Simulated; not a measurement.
# SmTaO3: what a guessed cell relaxes into, part 2 of 2

Aim: relax a trial structure of SmTaO3 and see where it ends.

DFT PBE, scalar-relativistic, plane waves, PAW; 4f electrons in the core of a trivalent norm-conserving potential. Earlier steps stand in the parts before.

### Step 5. Spin check on a coarse mesh

input.yaml

```yaml
crystal:
  lattice:
    - [4.0430855011, 0.0, 0.0]
    - [0.0, 4.0430855011, 0.0]
    - [0.0, 0.0, 4.0430855011]
  atoms:
    - { symbol: Sm, position: [0.0, 0.0, 0.0] }
    - { symbol: Ta, position: [0.5, 0.5, 0.5], spin: 1.0 }
    - { symbol: O, position: [0.5, 0.5, 0.0] }
    - { symbol: O, position: [0.0, 0.5, 0.5] }
    - { symbol: O, position: [0.5, 0.0, 0.5] }
basis:
  ecutwfc: 690
kpoints:
  mp_grid: { grid: [4, 4, 4] }
hamiltonian:
  xc: pbe
  pseudopotentials:
    kind: paw
    paw: { Sm: "pseudopotentials/pbe/nc/lanthanide_3plus/Sm.nc.paw" }
scf:
  occupations: { method: gaussian, width: 0.1 }
  lower_state_search: "off"
output:
  forces: true
  stress: true
  eigenvalues: true
  populations: true
magnetization:
  spin_polarized: true
```

Launch:

```
$ dft run input.yaml --threads 1 --pin off --max-ram 2560MiB --backend cpu --events-out ev --progress --plain --runs-dir out
```

Standard output, shortened:

```text
[...]
SCF converged after 16 iterations
Magnetization: 0.8203 μB (21.4101 up, 20.5899 down)
Absolute magnetization: 0.8215 μB (∫|ρ↑−ρ↓|, with the PAW one-centre terms)
Spin contamination: 0.0016 ħ² per cell (⟨S²⟩ above its minimum at these occupations)
Per-site moments (μB) at R_I (Å): [(0.19137918527894635, 1.1792934345822388), (0.14723681162763128, 0.833886384601875), (0.012555754393500835, 0.833886384601875), (0.012555754393500831, 0.833886384601875), (0.012555754393500781, 0.833886384601875)]
Free energy (F): -12729.732282 eV
[...]
E sigma→0 (E₀):  -12729.724857 eV
Entropy (-TS):   -0.014850 eV (-2.970 meV/atom)
Fermi energy:    15.546270 eV
[...]
--- Forces (eV/Å), atoms counted from 1 ---
  atom   1  Sm    -0.00000000     0.00000000     0.00000000
  atom   2  Ta     0.00000000    -0.00000000     0.00000000
  atom   3  O      0.00000000    -0.00000000    -0.00000000
  atom   4  O      0.00000000    -0.00000000     0.00000000
  atom   5  O      0.00000000    -0.00000000    -0.00000000
[...]
--- Stress (GPa, compression-positive) ---
       -0.274288       0.000000      -0.000000
        0.000000      -0.274288      -0.000000
        0.000000       0.000000      -0.274288
  P = ⅓ Tr σ = -0.2743 GPa (-2.743 kbar)
--- Band table (eV; the first three rows and the last of 20) ---
  k-point 0 ↑: bands = ["-54.2603", "-27.8903", "-20.9698", "-20.9698", "-20.9698", "-7.2100", "-7.2100", "-7.2100", "-6.3037", "-5.5068", "-5.5068", "8.6639", "8.6639", "8.6639", "9.8691", "9.8691", "9.8691", "10.5846", "10.5846", "10.5846", "13.6947", "13.6947", "13.6947", "14.4567", [...]
--- Löwdin populations: 5 sites ---
  site symbol       q [e]    m [muB]
     0     Sm     10.1147     0.4109
     1     Ta     11.7793     0.3588
     2      O      6.6528     0.0128
     3      O      6.6528     0.0128
     4      O      6.6528     0.0128
  spilling = 0.003515 (of n_electrons = 42.000000)
```

It took 18 s on 1 thread of Intel Xeon at 2.50GHz (Skylake/Cascade Lake), shared host; peak memory 0.42 GiB.

Site by site:

| atom | moment in the atom's sphere (μB) | Löwdin electrons |
| --- | --- | --- |
| Sm1 | 0.19 | 10.11 |
| Ta2 | 0.15 | 11.78 |
| O3 | 0.01 | 6.65 |
| O4 | 0.01 | 6.65 |
| O5 | 0.01 | 6.65 |

The same cell is solved with trial moments on Ta. The largest site moment that stays is 0.19 μB and the cell's total 0.82 μB. The workflow keeps spin only above 0.25 μB on a site, so the next run goes without spin, although a moment survived, so a magnetic state may lie a little lower.

### Step 6. Full relaxation

The end of the coarse run is made exact in the group found at a tolerance of 0.06 Å and reduced to its primitive cell.

input.yaml

```yaml
crystal:
  lattice:
    - [4.0430855011, 0.0, 0.0]
    - [0.0, 4.0430855011, 0.0]
    - [0.0, 0.0, 4.0430855011]
  atoms:
    - { symbol: Sm, position: [0.0, 0.0, 0.0] }
    - { symbol: Ta, position: [0.5, 0.5, 0.5] }
    - { symbol: O, position: [0.5, 0.5, 0.0] }
    - { symbol: O, position: [0.0, 0.5, 0.5] }
    - { symbol: O, position: [0.5, 0.0, 0.5] }
basis:
  ecutwfc: 690
kpoints:
  mp_grid: { grid: [10, 10, 10] }
hamiltonian:
  xc: pbe
  pseudopotentials:
    kind: paw
    paw: { Sm: "pseudopotentials/pbe/nc/lanthanide_3plus/Sm.nc.paw" }
scf:
  occupations: { method: gaussian, width: 0.1 }
output:
  forces: true
  stress: true
  eigenvalues: true
relax:
  adjacent_minimum: "off"
  f_tol: 0.01
  max_steps: 80
  cell: { stress_tol: 0.05 }
```

Launch:

```
$ dft run input.yaml --threads 1 --pin off --max-ram 2560MiB --backend cpu --events-out ev --progress --plain --runs-dir out
```

Standard output:

```text
Warning: RAYON_NUM_THREADS=1 ignored (pool sized by the plan → 1); use --threads N
Sm: read from a norm-conserving record beside PAW files; such a site has no one-centre terms, and under a hybrid no exact exchange with its core (scaled_semilocal), whatever hamiltonian.pseudopotentials.frozen_core_exchange says
[... 10 set-up lines as earlier in the session ...]
Crystal: 5 atoms, lattice volume = 66.090 Å³
Basis set: ecut = 690 eV, 2721 PW (Γ), exchange–correlation on 72×72×72 points (8 copies of the dense FFT grid, shifted against one another)
Bands: 26, of which v1, the nominal top of the filled ones, is band 21 counted from 1 (20 counted from 0)
[... 2 set-up lines as earlier in the session ...]
k-points: 56 of 1000
[... 9 set-up lines as earlier in the session ...]
SCF iter   1: F=—  HF=-12730.127425 eV  |F-HF|=—  |Δ(HF+E_count)|=         —  Δρ=5.68e-2  dr2=1.56e0  ethr=3.10e-3  ⟨swp⟩=6.6  Hψ=14978  notcnv=0  defer=3
automatic band count: the SCF goes on with 31 bands, as 26 were too few: the levels above may hold too much charge
preconditioner: auto → Kerker (q_TF=auto, 2.530 Å⁻¹)  [metal: Δε(μ)=0.006 eV  Ē_g=14.554 eV  σ=0.100 eV  W_gap=0.04  n_scr=18 (ndim 8)  ℏωp=25.8 eV  f_vac=0.000  D(μ)=2.13/eV (n_scr^D=18)]
SCF iter   2: F=—  HF=-12729.946124 eV  |F-HF|=—  |Δ(HF+E_count)|=   1.81e-1  Δρ=2.62e-2  dr2=3.69e-1  ethr=3.10e-3  ⟨swp⟩=2.0  Hψ=2607  notcnv=0  defer=111
SCF iter   3: F=—  HF=-12729.897729 eV  |F-HF|=—  |Δ(HF+E_count)|=   4.84e-2  Δρ=6.39e-3  dr2=3.55e-2  ethr=8.79e-4  ⟨swp⟩=2.4  Hψ=2993  notcnv=0  defer=114
SCF iter   4: F=—  HF=-12729.892970 eV  |F-HF|=—  |Δ(HF+E_count)|=   4.76e-3  Δρ=1.66e-3  dr2=2.48e-3  ethr=8.45e-5  ⟨swp⟩=2.4  Hψ=3062  notcnv=0  defer=110
SCF iter   5: F=—  HF=-12729.893252 eV  |F-HF|=—  |Δ(HF+E_count)|=   2.82e-4  Δρ=2.65e-4  dr2=4.56e-5  ethr=5.91e-6  ⟨swp⟩=2.3  Hψ=2663  notcnv=0  defer=110
SCF iter   6: F=—  HF=-12729.893317 eV  |F-HF|=—  |Δ(HF+E_count)|=   6.46e-5  Δρ=4.95e-5  dr2=1.95e-6  ethr=1.09e-7  ⟨swp⟩=2.6  Hψ=2620  notcnv=0  defer=110
SCF iter   7: F=-12729.893318 eV  HF=-12729.893318 eV  |F-HF|=2.91e-8  |Δ(HF+E_count)|=   9.61e-7  Δρ=1.21e-5  dr2=8.68e-8  ethr=2.38e-10  ⟨swp⟩=10.9  Hψ=10074  notcnv=0
SCF 1 converged in 7 iterations: F = -12729.893318 eV  dr2 = 8.68e-8
relax step   1: F+E_penalty+E_count = -12729.89331766 eV  Δ(F+E_penalty+E_count) = +0.000e0 eV  max|allowed force component| = 1.146e-29 eV/Å  Δτ_max = 0.0000 Å  P = -1.124 GPa  Ω = 66.090 Å³  (7 SCF iters, dr2 threshold 1.00e-7 eV, accepted)
Crystal: 5 atoms, lattice volume = 65.589 Å³
Bands: 31, of which v1, the nominal top of the filled ones, is band 21 counted from 1 (20 counted from 0)
[... 2 set-up lines as earlier in the session ...]
iter 1 solved again at ethr=7.62e-7 eV; its pass at ethr=3.10e-3 eV (dr2=3.20e-4 eV) is discarded
SCF iter   1: F=—  HF=-12729.894606 eV  |F-HF|=—  |Δ(HF+E_count)|=         —  Δρ=7.15e-4  dr2=2.65e-4  ethr=7.62e-7  ⟨swp⟩=2.9  Hψ=8904  notcnv=0
preconditioner: auto → Kerker (q_TF=auto, 2.533 Å⁻¹)  [metal: Δε(μ)=0.073 eV  Ē_g=14.856 eV  σ=0.100 eV  W_gap=0.35  n_scr=18 (ndim 8)  ℏωp=25.9 eV  f_vac=0.000  D(μ)=2.04/eV (n_scr^D=18)]
SCF iter   2: F=—  HF=-12729.894587 eV  |F-HF|=—  |Δ(HF+E_count)|=   1.88e-5  Δρ=3.25e-4  dr2=5.76e-5  ethr=6.32e-7  ⟨swp⟩=2.2  Hψ=2530  notcnv=0
SCF iter   3: F=—  HF=-12729.894573 eV  |F-HF|=—  |Δ(HF+E_count)|=   1.40e-5  Δρ=1.38e-4  dr2=1.21e-5  ethr=1.37e-7  ⟨swp⟩=2.2  Hψ=2351  notcnv=0
SCF iter   4: F=—  HF=-12729.894571 eV  |F-HF|=—  |Δ(HF+E_count)|=   2.38e-6  Δρ=4.68e-5  dr2=1.44e-6  ethr=2.87e-8  ⟨swp⟩=2.0  Hψ=2531  notcnv=0
SCF iter   5: F=-12729.894571 eV  HF=-12729.894571 eV  |F-HF|=3.47e-8  |Δ(HF+E_count)|=   2.64e-8  Δρ=1.55e-5  dr2=9.14e-8  ethr=1.19e-9  ⟨swp⟩=7.1  Hψ=7620  notcnv=0
SCF 2 converged in 5 iterations: F = -12729.894571 eV  dr2 = 9.14e-8
relax step   2: F+E_penalty+E_count = -12729.89457101 eV  Δ(F+E_penalty+E_count) = -1.253e-3 eV  max|allowed force component| = 9.249e-30 eV/Å  Δτ_max = 0.0000 Å  P = +0.348 GPa  Ω = 65.589 Å³  energy of the carried Pulay correction = +2.202e-5 eV  (5 SCF iters, dr2 threshold 5.00e-7 eV, accepted)
Crystal: 5 atoms, lattice volume = 65.707 Å³
iter 1 solved again at ethr=4.36e-8 eV; its pass at ethr=3.10e-3 eV (dr2=1.83e-5 eV) is discarded
SCF iter   1: F=—  HF=-12729.894656 eV  |F-HF|=—  |Δ(HF+E_count)|=         —  Δρ=1.73e-4  dr2=1.48e-5  ethr=4.36e-8  ⟨swp⟩=2.9  Hψ=8573  notcnv=0
preconditioner: auto → Kerker (q_TF=auto, 2.532 Å⁻¹)  [metal: Δε(μ)=0.076 eV  Ē_g=14.841 eV  σ=0.100 eV  W_gap=0.36  n_scr=18 (ndim 8)  ℏωp=25.9 eV  f_vac=0.000  D(μ)=2.06/eV (n_scr^D=18)]
SCF iter   2: F=—  HF=-12729.894693 eV  |F-HF|=—  |Δ(HF+E_count)|=   3.73e-5  Δρ=7.88e-5  dr2=2.94e-6  ethr=3.52e-8  ⟨swp⟩=2.3  Hψ=2525  notcnv=0
SCF iter   3: F=—  HF=-12729.894692 eV  |F-HF|=—  |Δ(HF+E_count)|=   7.92e-7  Δρ=3.19e-5  dr2=5.94e-7  ethr=7.01e-9  ⟨swp⟩=2.2  Hψ=2432  notcnv=0
SCF iter   4: F=-12729.894692 eV  HF=-12729.894692 eV  |F-HF|=3.40e-8  |Δ(HF+E_count)|=   1.45e-7  Δρ=1.03e-5  dr2=7.20e-8  ethr=7.22e-10  ⟨swp⟩=6.3  Hψ=6867  notcnv=0
SCF 3 converged in 4 iterations: F = -12729.894692 eV  dr2 = 7.20e-8
relax step   3: F+E_penalty+E_count = -12729.89469223 eV  Δ(F+E_penalty+E_count) = -1.212e-4 eV  max|allowed force component| = 5.266e-30 eV/Å  Δτ_max = 0.0000 Å  P = -0.004 GPa  Ω = 65.707 Å³  energy of the carried Pulay correction = +1.683e-5 eV  (4 SCF iters, dr2 threshold 3.03e-7 eV, accepted)
[... 1 set-up line as earlier in the session ...]
iter 1 solved again at ethr=3.80e-9 eV; its pass at ethr=3.10e-3 eV (dr2=1.60e-6 eV) is discarded
SCF iter   1: F=—  HF=-12729.894636 eV  |F-HF|=—  |Δ(HF+E_count)|=         —  Δρ=1.15e-5  dr2=7.60e-8  ethr=3.80e-9  ⟨swp⟩=5.0  Hψ=14590  notcnv=0
preconditioner: auto → Kerker (q_TF=auto, 2.532 Å⁻¹)  [metal: Δε(μ)=0.075 eV  Ē_g=14.841 eV  σ=0.100 eV  W_gap=0.36  n_scr=18 (ndim 8)  ℏωp=25.9 eV  f_vac=0.000  D(μ)=2.06/eV (n_scr^D=18)]
SCF iter   2: F=—  HF=-12729.894678 eV  |F-HF|=—  |Δ(HF+E_count)|=   4.16e-5  Δρ=6.29e-6  dr2=2.50e-8  ethr=1.81e-10  ⟨swp⟩=3.0  Hψ=3192  notcnv=0
SCF iter   3: F=—  HF=-12729.894678 eV  |F-HF|=—  |Δ(HF+E_count)|=   2.21e-9  Δρ=3.32e-6  dr2=7.68e-9  ethr=5.95e-11  ⟨swp⟩=1.6  Hψ=1868  notcnv=0
SCF iter   4: F=—  HF=-12729.894678 eV  |F-HF|=—  |Δ(HF+E_count)|=  6.55e-10  Δρ=9.69e-7  dr2=1.99e-10  ethr=1.83e-11  ⟨swp⟩=2.5  Hψ=2972  notcnv=0
SCF iter   5: F=-12729.894678 eV  HF=-12729.894678 eV  |F-HF|=5.46e-12  |Δ(HF+E_count)|=  2.15e-10  Δρ=2.77e-7  dr2=3.13e-11  ethr=1.00e-12  ⟨swp⟩=6.4  Hψ=7031  notcnv=0
SCF 4 converged in 5 iterations: F = -12729.894678 eV  dr2 = 3.13e-11
relax step   4: F+E_penalty+E_count = -12729.89467780 eV  Δ(F+E_penalty+E_count) = +1.443e-5 eV  max|allowed force component| = 5.078e-30 eV/Å  Δτ_max = 0.0000 Å  P = -0.004 GPa  Ω = 65.707 Å³  stress off target by 4.49e-3 GPa  SCF on the basis re-selected at this cell (its energy is not comparable with the rows above)  (5 SCF iters)
basis re-selected at this cell: Δ(F+E_penalty+E_count) = +1.443e-5 eV, ΔP = -0.000 GPa vs the last step (what re-selecting the basis moved, of the pressure what is left beyond the Pulay correction that the steps carried, after the strain that the cell walked since its last selection, with what the two solves' SCF thresholds leave and, on support functions, any second-order correction that the steps lacked; it is no measure of the basis error at this ecutwfc). This SCF's stress stands 4.49e-3 GPa from its target on what of the cell is left free (relax.cell.stress_tol is 5.00e-2 GPa) and its largest allowed force component is 5.08e-30 eV/Å (relax.f_tol is 1.00e-2 eV/Å): within both
SCF converged after 5 iterations
Free energy (F): -12729.894678 eV
Harris-Foulkes:  -12729.894678 eV  (|F-HF|=5.46e-12)
Internal energy: -12729.884389 eV  (E = F + TS)
E sigma→0 (E₀):  -12729.889533 eV
Entropy (-TS):   -0.010289 eV (-2.058 meV/atom)
Fermi energy:    15.767659 eV
--- Per-component energies (eV) ---
  E_band       = -174.558959
  E_kinetic    = 1152.855584
  E_local      = -2077.037477  (includes V_loc(G=0)·N_el)
  E_nonlocal   = 192.012194
  E_hartree    = 726.678105
  E_xc         = -712.457137
  E_vxc        = -674.779070  (∫ρ·V_xc dr)
  E_paw        = -8871.694203  (= ΣΔE_a)
  E_vpaw       = -220.967311  (= ΣTr[D̂ρ^β])
  E_aug_tail   = 0.000936  (compensation charges beyond the density's cutoff)
  E_ewald      = -3140.242390
  E_smearing   = -0.010289  (= −TS)
  E_closure    = 0.000000  (closes the sum)
  Σ components = -12729.894678   (vs F -12729.894678, Δ=0.00e0)
--- Forces (eV/Å), atoms counted from 1 ---
  atom   1  Sm    -0.00000000    -0.00000000    -0.00000000
  atom   2  Ta     0.00000000    -0.00000000     0.00000000
  atom   3  O     -0.00000000    -0.00000000     0.00000000
  atom   4  O      0.00000000    -0.00000000    -0.00000000
  atom   5  O      0.00000000     0.00000000     0.00000000
  max |Σ_I F_I| component: 1.16e-29 eV/Å
--- Stress (GPa, compression-positive) ---
       -0.004490       0.000000       0.000000
        0.000000      -0.004490       0.000000
        0.000000       0.000000      -0.004490
  P = ⅓ Tr σ = -0.0045 GPa (-0.045 kbar)
--- Band table (eV; the first three rows and the last of 56) ---
  k-point 0: bands = ["-53.9719", "-27.7825", "-20.6716", "-20.6716", "-20.6716", "-7.0717", "-7.0717", "-7.0717", "-6.2206", "-5.4274", "-5.4274", "8.7778", "8.7778", "8.7778", "9.9558", "9.9558", "9.9558", "10.6851", "10.6851", "10.6851", "13.9722", "13.9722", "13.9722", "14.7368", "14.7368", "15.6035", "18.2421", "18.2421", "18.2421", "19.3379", "19.3379"]
  k-point 1: bands = ["-53.9719", "-27.7817", "-20.6815", "-20.6712", "-20.6712", "-7.1748", "-7.0699", "-7.0699", "-6.0940", "-5.4240", "-5.3590", "8.6177", "8.7555", "8.7555", "9.8178", "9.8178", "9.8450", "10.3274", "10.6389", "10.6389", "14.0253", "14.2606", "14.2606", "14.8831", "14.9253", "15.8547", "18.1243", "18.3086", "18.3086", "19.3403", "19.6950"]
  k-point 2: bands = ["-53.9718", "-27.7798", "-20.7073", "-20.6701", "-20.6701", "-7.3784", "-7.0652", "-7.0652", "-5.8180", "-5.4150", "-5.1823", "8.1387", "8.6987", "8.6987", "9.4907", "9.4907", "9.5839", "9.6030", "10.5560", "10.5560", "14.1769", "14.9772", "14.9772", "15.2881", "15.3984", "16.5065", "17.8096", "18.4530", "18.4530", "19.3467", "20.4567"]
  k-point 55: bands = ["-53.9707", "-27.7577", "-20.7674", "-20.7674", "-20.7674", "-7.2310", "-7.2310", "-7.2310", "-4.6252", "-4.6252", "-4.6252", "6.1698", "6.7230", "6.7230", "7.2591", "7.2591", "7.2591", "11.0199", "11.0199", "11.0199", "16.0594", "16.0594", "16.0594", "18.2269", "18.2269", "18.6977", "18.6977", "18.6977", "19.4562", "24.1012", "24.1012"]
--- Relaxed structure (3 steps of the walk, 3 accepted, 1 SCFs on fresh bases) ---
  F+E_penalty+E_count = -12729.89467780 eV   max|allowed force component| = 5.078e-30 eV/Å   (the final SCF, on the basis selected at the relaxed cell)
  cell:  # Å, volume = 65.7071 Å³
    - [4.035252386603411, 2.246918268451775e-34, -3.209883240645393e-35]
    - [2.246918268451775e-34, 4.035252386603411, 3.2098832406453924e-35]
    - [-3.209883240645393e-35, 3.2098832406453924e-35, 4.035252386603411]
  atoms:
    - { symbol: Sm, position: [5.95439406279753e-37, -3.721496289616258e-38, 8.063241961549018e-38] }
    - { symbol: Ta, position: [0.5, 0.5, 0.5] }
    - { symbol: O, position: [0.5, 0.5, -5.892369125386325e-38] }
    - { symbol: O, position: [-8.683491344252886e-38, 0.5, 0.5] }
    - { symbol: O, position: [0.5, 2.4809975261930876e-38, 0.5] }
```

It took 1.7 min on 1 thread of Intel Xeon at 2.50GHz (Skylake/Cascade Lake), shared host; peak memory 0.5 GiB.

Step by step:

```
step  energy from step 1 (eV/cell)  largest force component (eV/Å)  pressure (GPa)  volume (Å³)
   1                        0.0000                          0.0000           -1.12        66.09
   2                       -0.0013                          0.0000            0.35        65.59
   3                       -0.0014                          0.0000            0.00        65.71
   4                       -0.0014                          0.0000            0.00        65.71
```

Step 1 is the start. Step 4 repeats the geometry before it on a plane-wave basis chosen anew for that cell, so its energy need not be comparable with the rows above.

|  | before | after | change |
| --- | --- | --- | --- |
| a (Å) | 4.043 | 4.035 | -0.2 % |
| b (Å) | 4.043 | 4.035 | -0.2 % |
| c (Å) | 4.043 | 4.035 | -0.2 % |
| volume (Å³/atom) | 13.22 | 13.14 | -0.6 % |
| shortest distance (Å) | 2.022 | 2.018 | -0.2 % |
| space group (0.01 Å) | Pm-3m | Pm-3m | same |

Forces and stress were held to the start's 48 operations: a distortion of lower symmetry was not tested.

### Step 7. Results

The summary covers parts 1 to 2. Changes of volume or cell count from the first structure of part 1.

```
                                                              quantity                                                                      value
                                symmetry at the end (tolerance 0.05 Å)                                                space group Pm-3m (No. 221)
                                                     conventional cell  a = 4.035 Å, b = 4.035 Å, c = 4.035 Å, α = 90.00°, β = 90.00°, γ = 90.00°
                                                                volume                                                              13.14 Å³/atom
energy over the elements (uncorrected; H, N, O, F and Cl as molecules)                                                              -2.50 eV/atom
                                                       gap on the mesh                                                               none (metal)
```

What this shows: The space group Pm-3m (No. 221) is kept, and the volume per atom grows by 6.1 % from the first guess. It lies below the elements, which doesn't yet make it stable: competing phases were not computed in this session. No finished test with a distortion of lower symmetry is shown, so the end may be a saddle point. Spin-orbit coupling is left out for Sm, Ta. The lanthanide's 4f electrons sit in the core of its potential, so it is trivalent by construction and shows no f bands or moments. Other magnetic orders were not searched.

